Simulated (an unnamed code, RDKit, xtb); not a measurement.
**AlGeH2Cl2: from the formula to a structure**

Given the formula AlGeH2Cl2 (odd number of electrons) and nothing else, which arrangement of the atoms is the most stable in the gas at 298.15 K, and what are its properties?

Plan: many cheap relaxations first (GFN2-xTB), then density-functional screening, relaxation at B3LYP/6-31G*, vibrations and a final energy. The numbers are computed, not measured.

5 further runs of the same task are left out: 5 set aside as unsound or not needed.

### Step 1. Possible bonding patterns

All bonding patterns within simple valence rules are listed by program: one Lewis structure each, at most two rings and one unusual centre or charged pair. O–O, O–halogen and N–halogen bonds and N–N–N chains are not drawn. That gives 5 candidates.

| label | SMILES | spin |
| --- | --- | --- |
| c164 | [AlH2][Ge]([Cl])[Cl] | doublet |
| c436 | [Cl][AlH][GeH][Cl] | doublet |
| c519 | [AlH][GeH]([Cl])[Cl] | doublet |
| c905 | [Cl][Al][GeH2][Cl] | doublet |
| c968 | [Cl][Al]([Cl])[GeH2] | doublet |

Candidates are built by distance geometry, with a force field where one applies, in up to four conformers (letters a to d). 16 starts with atoms placed at random are added, to find patterns that the rules miss.

### Step 2. First filter: tight binding

All 29 starts are relaxed the same way. One of them, c148 (atoms placed at random), in full:

start.xyz

```xyz
6
c148
Al     0.053080     1.622640     0.990280
Cl    -0.414120    -0.722540     0.504970
Cl    -1.890390     0.864460     0.293090
Ge     0.583690     0.217940    -1.762100
H      0.445740    -1.112430     1.748940
H     -0.292620     1.219350    -1.609030
```

On the command line:

```bash
xtb start.xyz --gfn 2 --opt --uhf 1
```

Output (excerpt; [...] marks lines left out):

```text
* xtb version 6.7.1
[...]
          :  # basis functions                  42          :
[...]
          :  # electrons                        23          :
[...]
          :  Hamiltonian                  GFN2-xTB          :
[...]
          :  net charge                          0          :
          :  unpaired electrons                  1          :
[...]
   *** convergence criteria satisfied after 21 iterations ***
[...]
   *** GEOMETRY OPTIMIZATION CONVERGED AFTER 31 ITERATIONS ***
[...]
   *** convergence criteria satisfied after 3 iterations ***
[...]
         ::                     SUMMARY                     ::
         :::::::::::::::::::::::::::::::::::::::::::::::::::::
         :: total energy             -13.141817367917 Eh    ::
         :: gradient norm              0.000798899382 Eh/a0 ::
         :: HOMO-LUMO gap              1.611448001133 eV    ::
         ::.................................................::
         :: SCC energy               -13.169611561181 Eh    ::
         :: -> isotropic ES            0.019710131965 Eh    ::
         :: -> anisotropic ES         -0.003430917423 Eh    ::
         :: -> anisotropic XC         -0.014044090135 Eh    ::
         :: -> dispersion             -0.004946131439 Eh    ::
         :: repulsion energy           0.027794193264 Eh    ::
         :: add. restraining           0.000000000000 Eh    ::
         :: total charge              -0.000000000000 e     ::
         :::::::::::::::::::::::::::::::::::::::::::::::::::::
[...]
        12        1.0000           -0.2587455              -7.0408 (HOMO)
        13                         -0.1995259              -5.4294 (LUMO)
[...]
     #   Z          covCN         q      C6AA      α(0)
     1  13 Al       2.194     0.211   135.517    26.304
     2  17 Cl       1.362    -0.215   105.966    15.749
     3  17 Cl       0.769    -0.187   104.842    15.663
     4  32 Ge       1.774     0.046   256.869    33.496
     5   1 H        0.844     0.334     0.622     1.236
     6   1 H        0.865    -0.189    10.098     4.977
[...]
     #   Z sym  total        # sym  WBO       # sym  WBO       # sym  WBO
 ---------------------------------------------------------------------------
     1  13 Al   3.148 --     4 Ge   1.399     3 Cl   1.352     2 Cl   0.204
                             6 H    0.153
     2  17 Cl   1.083 --     5 H    0.836     1 Al   0.204
     3  17 Cl   1.439 --     1 Al   1.352
     4  32 Ge   2.331 --     1 Al   1.399     6 H    0.807
     5   1 H    0.888 --     2 Cl   0.836
     6   1 H    0.963 --     4 Ge   0.807     1 Al   0.153
 ---------------------------------------------------------------------------
[...]
molecular dipole:
                 x           y           z       tot (Debye)
 q only:        0.788      -1.571       1.048
   full:        0.402      -0.966       0.746       3.267
molecular quadrupole (traceless):
[...]
          | TOTAL ENERGY              -13.141817367917 Eh   |
          | GRADIENT NORM               0.000798899382 Eh/α |
          | HOMO-LUMO GAP               1.611448001133 eV   |
           -------------------------------------------------
[...]
```

### Step 3. What the search left

29 of the 29 relaxations converged; 13 ended on a minimum already found. 16 distinct structures remain:

| label | start | SMILES after | spin | energy (kcal/mol) | note |
| --- | --- | --- | --- | --- | --- |
| c039 | random and drawn | [Cl][AlH2]1[Cl][Ge]1 ‡ | doublet | 0.0 |  |
| c456 | random | [Cl][AlH]1[Cl][GeH]1 ‡ | doublet | 3.2 |  |
| c436b | drawn | [Cl][AlH2][Ge][Cl] ‡ | doublet | 4.0 | bonds changed |
| c527 | random and drawn | [Cl][AlH2][Ge][Cl] ‡ | doublet | 4.2 |  |
| c436a | drawn | [Cl][AlH2][Ge][Cl] ‡ | doublet | 5.0 | bonds changed |
| c968a | drawn | [Cl][AlH]([Cl])[GeH] ‡ | doublet | 8.3 | bonds changed |
| c905d | drawn | [Cl][Al]([Cl])[GeH2] | doublet | 14.3 | bonds changed |
| c164a | drawn | [AlH2][Ge]([Cl])[Cl] | doublet | 28.1 |  |
| c814 | random | [AlH][Cl].[Cl][GeH] ‡ | doublet | 31.7 | loosely bound |
| c790 | random | [Cl][Al]1<-[Cl][Ge]1.[H][H] | doublet | 41.6 | fell apart |
| c786 | random | [Cl][Al][Ge][Cl].[H][H] | doublet | 45.2 | fell apart |
| c905c | drawn | [Cl][Al][GeH2][Cl] | doublet | 46.0 |  |
| c846 | random | [Cl][AlH][Ge]<-[ClH] | doublet | 65.6 |  |
| c148 | random | Cl.[Cl][Al][GeH] | doublet | 67.9 | loosely bound |
| c401 | random | [Cl][Al]1[Cl]->[GeH]1.[H] | doublet | 70.5 | fell apart |
| c650 | random | [Cl][AlH]([ClH])[Ge] ‡ | doublet | 72.3 |  |

‡ marks the bonded skeleton alone, with all bonds drawn single: no Lewis structure was assigned that passes a check against the bond lengths.

GFN2-xTB has no spin polarisation, so it can't rank spin states and is rough for open shells.

### Step 4. Single points on the low minima

A choice of the minima (the low ones first, few conformers of a pattern, up to a cap) and the lowest that fell apart get a single point at r2SCAN-D4/def2-SVP on the tight-binding geometry, and one at HF/STO-3G for comparison. The first, c039:

input.yaml

```yaml
crystal:
  periodic: [false, false, false]
  atoms:
    - {symbol: Al, position_ang: [0.017349, 0.248883, -0.755301]}
    - {symbol: Cl, position_ang: [0.914908, -1.106254, 0.773408]}
    - {symbol: Cl, position_ang: [1.430238, 0.694090, -2.135084]}
    - {symbol: Ge, position_ang: [-0.843080, -0.019933, 1.776509]}
    - {symbol: H, position_ang: [-1.261199, -0.499684, -1.215965]}
    - {symbol: H, position_ang: [-0.228396, 1.481638, 0.357813]}
basis:
  gaussian:
    orbitals: def2-SVP
magnetization:
  spin_polarized: true
  initial_magnetization: 1
hamiltonian:
  xc: {name: r2SCAN}
  dispersion: d4
scf:
  lower_state_search: off
output: {orbitals: {seedname: orbitals}}
```

On the command line:

```bash
dft run input.yaml --threads 2 --pin off --max-ram 4350MiB --events-out events.jsonl --progress --plain --runs-dir runs
```

Output (excerpt; [...] marks lines left out):

```text
Warning: RAYON_NUM_THREADS=2 ignored (pool sized by the plan → 2); use --threads N
Functional definition: r2SCAN
  name "r2SCAN"
[...]
1050 factors; their error is unknown
[...]
mean field -88175.65333539 eV, -3240.3954924713 hartree, gradient 6.3e-6 eV, S^2 0.756287; 0 other end points of the search recorded, 0 dependent functions left out
reference -88175.65334764 eV, -3240.3954929212 hartree; 41, 40 occupied and 55, 56 virtual orbitals, 1050 factors
Total energy: -88175.69931999 eV, -3240.3971823739 hartree
Checks for a lower state left out: stability, starts, cluster_reference, orbital_swaps, neighbouring_geometries, increment
```

Run time: 1.9 s. Hardware: 2 threads of Intel Xeon Gold 6455B (Sapphire Rapids), shared host.

Relative energies in kcal/mol, each column from its lowest structure that stays in one piece:

| label | SMILES | spin | GFN2-xTB | HF/STO-3G | r2SCAN-D4/def2-SVP |
| --- | --- | --- | --- | --- | --- |
| c905d | [Cl][Al]([Cl])[GeH2] | doublet | 14.3 | 0.0 | 0.0 |
| c968a | [Cl][AlH]([Cl])[GeH] ‡ | doublet | 8.3 | 39.6 | 2.5 |
| c456 | [Cl][AlH]1[Cl][GeH]1 ‡ | doublet | 3.2 | 29.0 | 9.8 |
| c039 | [Cl][AlH2]1[Cl][Ge]1 ‡ | doublet | 0.0 | 39.3 | 13.5 |
| c527 | [Cl][AlH2][Ge][Cl] ‡ | doublet | 4.2 | 34.8 | 17.6 |
| c436b | [Cl][AlH2][Ge][Cl] ‡ | doublet | 4.0 | 48.1 | 17.6 |
| c436a | [Cl][AlH2][Ge][Cl] ‡ | doublet | 5.0 | 50.4 | 18.8 |
| c790 | [Cl][Al]1<-[Cl][Ge]1.[H][H] | doublet | 41.6 | 66.3 | 25.9 |
| c164a | [AlH2][Ge]([Cl])[Cl] | doublet | 28.1 | 40.0 | 34.5 |
| c814 | [AlH][Cl].[Cl][GeH] ‡ | doublet | 31.7 | 74.8 | 51.2 |

‡ marks the bonded skeleton alone, with all bonds drawn single: no Lewis structure was assigned that passes a check against the bond lengths.

### Step 5. A second chance for lost patterns

Some ordinary bonding patterns rearranged or fell apart under GFN2-xTB. Their starts are relaxed at r2SCAN-D4/def2-SVP instead (label ending in r). The first, c436ar:

input.yaml

```yaml
basis:
  gaussian:
    orbitals: def2-SVP
crystal:
  periodic: [false, false, false]
  atoms:
    - symbol: Al
      position_ang: [-0.597930, -1.531891, 0.240180]
    - symbol: Cl
      position_ang: [-1.928595, -1.036788, 1.983682]
    - symbol: Cl
      position_ang: [2.010165, 0.423896, 1.925190]
    - symbol: Ge
      position_ang: [1.648197, -0.715238, 0.180543]
    - symbol: H
      position_ang: [-1.232094, -2.462648, -0.945830]
    - symbol: H
      position_ang: [1.838796, 0.106813, -1.105305]
magnetization:
  spin_polarized: true
  initial_magnetization: 1
hamiltonian:
  xc: r2scan
  dispersion: d4
relax:
  f_tol: 0.01
output:
  orbitals: {seedname: orbitals}
```

On the command line:

```bash
dft run input.yaml --threads 2 --pin off --max-ram 4350MiB --events-out events.jsonl --progress --plain --runs-dir runs
```

Output (excerpt; [...] marks lines left out):

```text
Warning: RAYON_NUM_THREADS=2 ignored (pool sized by the plan → 2); use --threads N
[...]
Functional definition: r2SCAN
  name "r2SCAN"
[...]
1050 factors; their error is unknown
[...]
mean field -88175.60148373 eV, -3240.3935869578 hartree, gradient 5.4e-5 eV, S^2 0.756914; 0 other end points of the search recorded, 0 dependent functions left out
[...]
reference -88175.60149568 eV, -3240.3935873967 hartree; 41, 40 occupied and 55, 56 virtual orbitals, 1050 factors
relax step   1: F+E_penalty+E_count = -88175.64188309 eV  Δ(F+E_penalty+E_count) = +0.000e0 eV  max|allowed force component| = 1.830e0 eV/Å  Δτ_max = 0.0000 Å  (32 SCF iters, accepted)
[...]
relax step   3: F+E_penalty+E_count = -88175.92109740 eV  Δ(F+E_penalty+E_count) = -2.833e-2 eV  max|allowed force component| = 1.429e-1 eV/Å  Δτ_max = 0.0570 Å  (35 SCF iters, accepted)
[...]
1050 factors; their error is unknown
mean field -88175.90494774 eV, -3240.4047390544 hartree, gradient 2.4e-5 eV, S^2 0.756619; 1 other end points of the search recorded, 0 dependent functions left out
[...]
reference -88175.90495980 eV, -3240.4047394976 hartree; 41, 40 occupied and 55, 56 virtual orbitals, 1050 factors
Total energy: -88175.94500114 eV, -3240.4062109897 hartree
Atom 0 at    -0.770966    -1.492033     0.232186 Å, force    -0.003737    -0.000101     0.001713 eV/Å
Atom 1 at    -1.808382    -1.359336     2.058277 Å, force     0.002253    -0.000144    -0.002917 eV/Å
Atom 2 at     1.960561     0.689082     1.823182 Å, force    -0.001155    -0.000092     0.002725 eV/Å
Atom 3 at     1.520372    -0.675394     0.185049 Å, force     0.003150     0.001348     0.003426 eV/Å
Atom 4 at    -1.381708    -2.313307    -0.970196 Å, force    -0.000158    -0.000004     0.000210 eV/Å
Atom 5 at     2.218662    -0.064868    -1.050038 Å, force    -0.000353    -0.001007    -0.005158 eV/Å
Dipole moment:     0.008061    -0.190705    -0.449828 e Å
```

Wall time 30 s (2 threads of Intel Xeon Gold 6455B (Sapphire Rapids), shared host).

Energies at r2SCAN-D4/def2-SVP after that relaxation, from the lowest structure of the screen (which was not relaxed at this level):

| label | SMILES | spin | energy (kcal/mol) |
| --- | --- | --- | --- |
| c436ar | [Cl][AlH][GeH][Cl] | doublet | 7.8 |
| c519ar | [Cl][Ge@H]1[AlH][Cl]->1 | doublet | 26.3 |

### Step 6. Refinement at B3LYP/6-31G*

6 candidates are relaxed at B3LYP/6-31G* (chosen among the lowest in one piece). The first, c905d:

input.yaml

```yaml
crystal:
  periodic: [false, false, false]
  atoms:
    - symbol: Al
      position_ang: [-2.110832, -1.591767, -0.247122]
    - symbol: Cl
      position_ang: [-0.574904, -2.522759, -1.200076]
    - symbol: Cl
      position_ang: [-3.581020, -2.625533, 0.705066]
    - symbol: Ge
      position_ang: [-2.322050, 0.836106, -0.122021]
    - symbol: H
      position_ang: [-2.313978, 0.758113, 1.458968]
    - symbol: H
      position_ang: [-3.894346, 0.863953, -0.108291]
basis:
  gaussian: {orbitals: 6-31G_st_-spherical.json}
magnetization: {spin_polarized: true, initial_magnetization: 1}
hamiltonian: {xc: {name: B3LYP}}
relax: {f_tol: 0.003}
```

The basis set 6-31G* is read from a file made from the Basis Set Exchange's data (not shown).

On the command line:

```bash
dft run input.yaml --threads 2 --pin off --max-ram 4350MiB --events-out events.jsonl --progress --plain --runs-dir runs
```

Output (excerpt; [...] marks lines left out):

```text
Warning: RAYON_NUM_THREADS=2 ignored (pool sized by the plan → 2); use --threads N
[...]
Functional definition: B3LYP
  name "B3LYP"
[...]
959 factors; integrals over basis functions are off by at most 3.8e-4 eV
[...]
mean field -88188.76265575 eV, -3240.8772511087 hartree, gradient 1.6e-5 eV, S^2 0.752327; 0 other end points of the search recorded, 0 dependent functions left out
[...]
reference -88188.76292148 eV, -3240.8772608739 hartree; 41, 40 occupied and 49, 50 virtual orbitals, 959 factors
relax step   1: F+E_penalty+E_count = -88188.76265575 eV  Δ(F+E_penalty+E_count) = +0.000e0 eV  max|allowed force component| = 1.262e0 eV/Å  Δτ_max = 0.0000 Å  (31 SCF iters, accepted)
[...]
relax step   5: F+E_penalty+E_count = -88189.28215276 eV  Δ(F+E_penalty+E_count) = -5.102e-5 eV  max|allowed force component| = 4.279e-1 eV/Å  Δτ_max = 0.2000 Å  (29 SCF iters, accepted)
[...]
959 factors; integrals over basis functions are off by at most 3.3e-4 eV
[...]
mean field -88189.42601749 eV, -3240.9016292027 hartree, gradient 8.4e-5 eV, S^2 0.752730; 1 other end points of the search recorded, 0 dependent functions left out
[...]
reference -88189.42629260 eV, -3240.9016393131 hartree; 41, 40 occupied and 49, 50 virtual orbitals, 959 factors
Total energy: -88189.42629260 eV, -3240.9016393131 hartree
Atom 0 at    -2.263851    -1.779973    -0.132992 Å, force     0.000098     0.000184     0.000029 eV/Å
Atom 1 at    -0.299203    -2.468547    -0.477866 Å, force     0.000072    -0.000268     0.000131 eV/Å
Atom 2 at    -3.827494    -3.195513    -0.197465 Å, force    -0.000089     0.000150    -0.000145 eV/Å
Atom 3 at    -2.736873     0.594379     0.057072 Å, force    -0.000018     0.000401     0.000252 eV/Å
Atom 4 at    -1.599625     1.537114     0.523544 Å, force    -0.000106    -0.000035    -0.000373 eV/Å
Atom 5 at    -4.070084     1.030654     0.714231 Å, force     0.000043    -0.000433     0.000106 eV/Å
Dipole moment:    -0.076878     0.406387     0.087637 e Å
```

Wall time 43 s (2 threads of Intel Xeon Gold 6455B (Sapphire Rapids), shared host).

Energy change by step (eV): 0.0000, -0.3933, -0.4666, -0.5194, -0.5195, -0.5616, -0.5877, -0.6040, -0.6381, -0.6552, -0.6529, -0.6610, -0.6627, -0.6632, -0.6633, -0.6634.

After the run. Bond lengths: Al1–Cl2 2.110 Å, Al1–Cl3 2.110 Å, Al1–Ge4 2.428 Å, Ge4–H5 1.549 Å, Ge4–H6 1.549 Å. Angles: Cl2–Al1–Cl3 117.8°, Cl2–Al1–Ge4 120.9°, Cl3–Al1–Ge4 120.9°, Al1–Ge4–H5 118.4°, Al1–Ge4–H6 118.4°, H5–Ge4–H6 109.4°.

### Step 7. The relaxed candidates

| label | spin | r2SCAN-D4/def2-SVP (kcal/mol) | B3LYP/6-31G*, relaxed (kcal/mol) | time | note |
| --- | --- | --- | --- | --- | --- |
| c905d | doublet | 0.0 | 0.0 | 43 s |  |
| c039 | doublet | 13.5 | 7.9 | 39 s | H-bridged |
| c968a | doublet | 2.5 | 11.2 | 36 s | H-bridged |
| c456 | doublet | 9.8 | 13.9 | 33 s |  |
| c436ar | doublet | 7.8 | 19.5 | 25 s |  |
| c527 | doublet | 17.6 | 22.2 | 31 s | rearranged to [Cl][Ge]1[AlH2][Cl]1 ‡ |

‡ marks the bonded skeleton alone, with all bonds drawn single: no Lewis structure was assigned that passes a check against the bond lengths.

c905d: Bond lengths: Al1–Cl2 2.110 Å, Al1–Cl3 2.110 Å, Al1–Ge4 2.428 Å, Ge4–H5 1.549 Å, Ge4–H6 1.549 Å. Angles: Cl2–Al1–Cl3 117.8°, Cl2–Al1–Ge4 120.9°, Cl3–Al1–Ge4 120.9°, Al1–Ge4–H5 118.4°, Al1–Ge4–H6 118.4°, H5–Ge4–H6 109.4°.

c039: Bond lengths: Al1–Cl2 2.259 Å, Al1–Cl3 2.118 Å, Cl2–Ge4 2.522 Å, Al1–H5 1.569 Å, Al1–H6 1.747 Å, Ge4–H6 1.767 Å. Angles: Al1–Cl2–Ge4 76.8°, Cl2–Al1–Cl3 112.2°, Al1–H6–Ge4 115.7°, Cl2–Al1–H5 112.3°, Cl2–Al1–H6 87.9°, Cl3–Al1–H5 122.0°, Cl3–Al1–H6 107.2°, Cl2–Ge4–H6 79.6°, H5–Al1–H6 109.7°. H6 bridges Al1 and Ge4 (1.747 and 1.767 Å).

c968a: Bond lengths: Al1–Cl2 2.107 Å, Al1–Cl3 2.104 Å, Al1–Ge4 2.515 Å, Al1–H5 1.742 Å, Ge4–H6 1.591 Å. Angles: Cl2–Al1–Cl3 120.3°, Cl2–Al1–Ge4 120.4°, Cl3–Al1–Ge4 118.1°, Cl2–Al1–H5 114.3°, Cl3–Al1–H5 113.1°, Ge4–Al1–H5 47.0°, Al1–Ge4–H6 102.1°. H5 bridges Al1 and Ge4 (1.742 and 1.841 Å).

c456: Bond lengths: Al1–Cl2 2.117 Å, Al1–Cl3 2.271 Å, Al1–Ge4 2.609 Å, Al1–H5 1.573 Å, Ge4–H6 1.591 Å. Angles: Cl2–Al1–Cl3 113.1°, Cl2–Al1–Ge4 113.9°, Cl3–Al1–Ge4 62.8°, Cl2–Al1–H5 121.2°, Cl3–Al1–H5 114.1°, Ge4–Al1–H5 117.8°, Al1–Ge4–H6 112.4°.

### Step 8. Harmonic analysis of the finalists

The lowest few in one piece go on as finalists (c456, c436ar, c527 drop out). Harmonic vibrations at B3LYP/6-31G* test each finalist and give the zero-point energy and the thermal terms. The first, c905d:

input.yaml

```yaml
crystal:
  periodic: [false, false, false]
  atoms:
    - {symbol: Al, position_ang: [-2.263851, -1.779973, -0.132992]}
    - {symbol: Cl, position_ang: [-0.299203, -2.468547, -0.477866]}
    - {symbol: Cl, position_ang: [-3.827494, -3.195513, -0.197465]}
    - {symbol: Ge, position_ang: [-2.736873, 0.594379, 0.057072]}
    - {symbol: H, position_ang: [-1.599625, 1.537114, 0.523544]}
    - {symbol: H, position_ang: [-4.070084, 1.030654, 0.714231]}
basis:
  gaussian:
    orbitals: 6-31G_st_-spherical.json
magnetization:
  spin_polarized: true
  initial_magnetization: 1
hamiltonian:
  xc: {name: B3LYP}
scf:
  lower_state_search: "off"
phonons: {}
```

The basis set 6-31G* is read from a file made from the Basis Set Exchange's data (not shown).

On the command line:

```bash
dft run input.yaml --threads 2 --pin off --max-ram 4350MiB --events-out events.jsonl --progress --plain --runs-dir runs
```

Output (excerpt; [...] marks lines left out):

```text
Warning: RAYON_NUM_THREADS=2 ignored (pool sized by the plan → 2); use --threads N
Functional definition: B3LYP
  name "B3LYP"
[...]
958 factors; integrals over basis functions are off by at most 3.2e-4 eV
[...]
mean field -88189.42601294 eV, -3240.9016290355 hartree, gradient 2.1e-6 eV, S^2 0.752729; 0 other end points of the search recorded, 0 dependent functions left out
[...]
reference -88189.42629093 eV, -3240.9016392516 hartree; 41, 40 occupied and 49, 50 virtual orbitals, 958 factors
[...]
958 factors; integrals over basis functions are off by at most 3.2e-4 eV
mean field -88189.42594309 eV, -3240.9016264686 hartree, gradient 2.5e-6 eV, S^2 0.752730; 0 other end points of the search recorded, 0 dependent functions left out
[...]
reference -88189.42622108 eV, -3240.9016366847 hartree; 41, 40 occupied and 49, 50 virtual orbitals, 958 factors
[...]
reference -88189.42628133 eV, -3240.9016388987 hartree; 41, 40 occupied and 49, 50 virtual orbitals, 958 factors
Total energy: -88189.42629093 eV, -3240.9016392516 hartree
Atom 0 at    -2.263851    -1.779973    -0.132992 Å, force     0.000123     0.000118     0.000192 eV/Å
Atom 1 at    -0.299203    -2.468547    -0.477866 Å, force     0.000065    -0.000210     0.000071 eV/Å
Atom 2 at    -3.827494    -3.195513    -0.197465 Å, force    -0.000131     0.000151    -0.000218 eV/Å
Atom 3 at    -2.736873     0.594379     0.057072 Å, force     0.000016     0.000364     0.000326 eV/Å
Atom 4 at    -1.599625     1.537114     0.523544 Å, force    -0.000122    -0.000012    -0.000423 eV/Å
Atom 5 at    -4.070084     1.030654     0.714231 Å, force     0.000050    -0.000411     0.000052 eV/Å
Dipole moment:    -0.076878     0.406385     0.087635 e Å
Vibrations: 86.36 122.77 141.33 160.81 250.80 341.74 417.36 517.22 584.61 844.85 2081.71 2112.39 cm⁻¹, zero-point energy 0.474980 eV
Checks for a lower state left out: stability, starts, cluster_reference, orbital_swaps, neighbouring_geometries, increment
```

It took 59 s on 2 threads of Intel Xeon Gold 6455B (Sapphire Rapids), shared host.

### Step 9. Zero-point energy and free-energy terms

At 298.15 K and 1 atm, ideal gas, rigid rotor and harmonic oscillator:

| label | SMILES | spin | point group | lowest mode (cm⁻¹) | zero-point (kcal/mol) | G − E (kcal/mol) |
| --- | --- | --- | --- | --- | --- | --- |
| c905d | [Cl][Al]([Cl])[GeH2] | doublet | Cs | 86 | 11.0 | -10.7 |
| c039 | [Cl][AlH]1[H][Ge][Cl]1 ‡ | doublet | C1 | 60 | 11.2 | -10.4 |
| c968a | [Cl][Al]1([Cl])[H][GeH]1 ‡ | doublet | C1 | 81 | 10.6 | -11.2 |

Chiral structures get −RT ln 2 for their mirror image.

‡ marks the bonded skeleton alone, with all bonds drawn single: no Lewis structure was assigned that passes a check against the bond lengths.

[end of part 1 of 2]
